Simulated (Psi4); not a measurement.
# CH2FI (fluoroiodomethane): wB97M-V/def2-SVP (core potential)

Aim: the energy change on altering one bond length of CH2FI (fluoroiodomethane) at wB97M-V/def2-SVP (core potential), from 2 runs. 

Program for the calculation: Psi4 1.11.

1 further run of the same task is left out (it didn't finish).

### 1 The molecule

The species is CH2FI (5 atoms), meant as a singlet with charge 0. SMILES: `FCI`. The shape is that of a PBE0-D4/def2-TZVP optimisation.

Bond lengths: F1–C2 1.353 Å, C2–I3 2.142 Å, C2–H4 1.088 Å, C2–H5 1.088 Å. Angles: F1–C2–I3 111.0°, F1–C2–H4 109.9°, F1–C2–H5 109.9°, I3–C2–H4 106.6°, I3–C2–H5 106.6°, H4–C2–H5 112.7°.

### 2 A single-point energy at wB97M-V/def2-SVP (core potential)

calc.in

```
memory 1.6 GB

molecule {
  F      1.196300     0.710900    -0.175500
  C      0.160600    -0.114100     0.103400
  I     -1.632300     0.547900    -0.864200
  H      0.368100    -1.112000    -0.277200
  H     -0.042700    -0.106200     1.172200
  units angstrom
  symmetry c1
}

set {
  puream true
  e_convergence 1e-09
  d_convergence 1e-08
  scf_type pk
  dft_radial_points 99
  dft_spherical_points 590
}

energy_value, wavefunction = energy('wb97m-v/def2-SVP', return_wfn=True)
print_variables()
```

Command:

```
$ psi4 -i calc.in -o calc.out -n 1
```

calc.out:

```text
[...]
    !!!  WARNING: ECP capability is in beta. Please check occupations closely.  !!!
[...]
  Running in c1 symmetry.
[...]
  Nuclear repulsion =  119.814502107405204
[...]
  Multiplicity = 1
[...]
  Nalpha       = 21
  Nbeta        = 21
[...]
    Number of basis functions: 64
[...]
   @RKS iter   1:  -436.53672205994991   -3.29452e+00   6.96241e-03 DIIS/ADIIS
[...]
   @RKS iter  12:  -436.65523440714566   -5.85487e-12   4.15930e-09 DIIS
[...]
    Orbital Energies [Eh]
    ---------------------
    Doubly Occupied:
       1A    -24.919611     2A    -10.487174     3A     -7.012780
       4A     -5.025331     5A     -5.010331     6A     -5.009750
       7A     -2.044309     8A     -2.039540     9A     -2.039061
      10A     -2.026443    11A     -2.026438    12A     -1.339404
      13A     -0.872232    14A     -0.767875    15A     -0.634453
      16A     -0.631483    17A     -0.580844    18A     -0.481889
      19A     -0.427016    20A     -0.361094    21A     -0.354588
[...]
  @RKS Final Energy:  -436.65523440714566
   => Energetics <=
    Nuclear Repulsion Energy =            119.8145021074052039
    One-Electron Energy =                -947.9418906562079883
    Two-Electron Energy =                 419.0127955645172619
    DFT Exchange-Correlation Energy =     -27.7048896572678949
    Empirical Dispersion Energy =           0.0000000000000000
    VV10 Nonlocal Energy =                  0.1642482344076971
    Total Energy =                       -436.6552344071456560
[...]
 Multipole Moments:
 ------------------------------------------------------------------------------------
     Multipole            Electronic (a.u.)      Nuclear  (a.u.)        Total (a.u.)
 ------------------------------------------------------------------------------------
 L = 1.  Multiply by 2.5417464519 to convert [e a0] to [Debye]
 Dipole X            :        -36.0919220           36.0756482           -0.0162737
 Dipole Y            :          5.0158344           -5.5434283           -0.5275938
 Dipole Z            :        -13.7114297           14.0729227            0.3614930
 Magnitude           :                                                    0.6397634
[...]
```

Run time: 92 s. Hardware: 1 thread of AMD EPYC 7R43 (Zen 3), shared host; peak memory 0.84 GiB.

### 3 The distorted shape at the same level

ch2fi.xyz

```xyz
5
CH2FI
F      1.351692     0.834679    -0.217345
C      0.160600    -0.114100     0.103400
I     -1.632300     0.547900    -0.864200
H      0.368100    -1.112000    -0.277200
H     -0.042700    -0.106200     1.172200
```

run_ase.py

```python
import numpy as np
from ase.calculators.psi4 import Psi4
from ase.io import read

mol = read('ch2fi.xyz')
calc = Psi4(atoms=mol, method='wb97m-v', basis='def2-SVP', memory='1600MB', num_threads=1, charge=0, multiplicity=1, label='calc')
calc.psi4.set_options({'puream': True, 'e_convergence': 1e-09, 'd_convergence': 1e-08, 'scf_type': 'pk', 'dft_radial_points': 99, 'dft_spherical_points': 590})
mol.calc = calc

print(f'energy: {mol.get_potential_energy():.6f} eV')
```

Command:

```
$ python run_ase.py
```

calc.dat:

```text
[...]
    !!!  WARNING: ECP capability is in beta. Please check occupations closely.  !!!
[...]
  Running in c1 symmetry.
[...]
  Nuclear repulsion =  114.664043697722391
[...]
  Multiplicity = 1
[...]
  Nalpha       = 21
  Nbeta        = 21
[...]
    Number of basis functions: 64
[...]
   @RKS iter   1:  -436.52197672280630   -3.56576e+00   6.89381e-03 DIIS/ADIIS
[...]
   @RKS iter  12:  -436.63410284449748   -8.01492e-12   5.79290e-09 DIIS
[...]
    Orbital Energies [Eh]
    ---------------------
    Doubly Occupied:
       1A    -24.891515     2A    -10.495665     3A     -7.024118
       4A     -5.037238     5A     -5.021446     6A     -5.020652
       7A     -2.055987     8A     -2.051076     9A     -2.050443
      10A     -2.037195    11A     -2.037185    12A     -1.255201
      13A     -0.881510    14A     -0.767318    15A     -0.601464
      16A     -0.577336    17A     -0.531990    18A     -0.475307
      19A     -0.440095    20A     -0.368526    21A     -0.362933
[...]
  @RKS Final Energy:  -436.63410284449748
   => Energetics <=
    Nuclear Repulsion Energy =            114.6640436977223914
    One-Electron Energy =                -937.8515675570004078
    Two-Electron Energy =                 414.0290605554353647
    DFT Exchange-Correlation Energy =     -27.6402635625616355
    Empirical Dispersion Energy =           0.0000000000000000
    VV10 Nonlocal Energy =                  0.1646240219068372
    Total Energy =                       -436.6341028444974768
[...]
 Multipole Moments:
 ------------------------------------------------------------------------------------
     Multipole            Electronic (a.u.)      Nuclear  (a.u.)        Total (a.u.)
 ------------------------------------------------------------------------------------
 L = 1.  Multiply by 2.5417464519 to convert [e a0] to [Debye]
 Dipole X            :        -37.6476627           37.2532891           -0.3943736
 Dipole Y            :          3.9475866           -4.6053670           -0.6577805
 Dipole Z            :        -13.4111426           13.7557997            0.3446571
 Magnitude           :                                                    0.8408295
[...]
```

On the terminal:

```text
energy: -11881.419124 eV
```

It took 91 s on 1 thread of AMD EPYC 7R43 (Zen 3), shared host; peak memory 0.82 GiB.

### 4 Outcome

Level: wB97M-V/def2-SVP (core potential).

```
                                                         quantity          value
                                        first shape: total energy  -436.65523 Eh
                                       first shape: dipole moment         1.63 D
                                         first shape: HOMO energy       -9.65 eV
                                         first shape: LUMO energy        1.21 eV
                                       first shape: HOMO–LUMO gap       10.86 eV
                                    distorted shape: total energy  -436.63410 Eh
                                   distorted shape: dipole moment         2.14 D
                                     distorted shape: HOMO energy       -9.88 eV
                                     distorted shape: LUMO energy        0.86 eV
                                   distorted shape: HOMO–LUMO gap       10.74 eV
energy change with the F1–C2 bond stretched from 1.353 to 1.556 Å       0.575 eV
```

In words: With the F1–C2 bond stretched from 1.353 to 1.556 Å the energy rises by 0.58 eV (55.5 kJ/mol). The first shape isn't relaxed at this level, so the change isn't measured from a minimum.
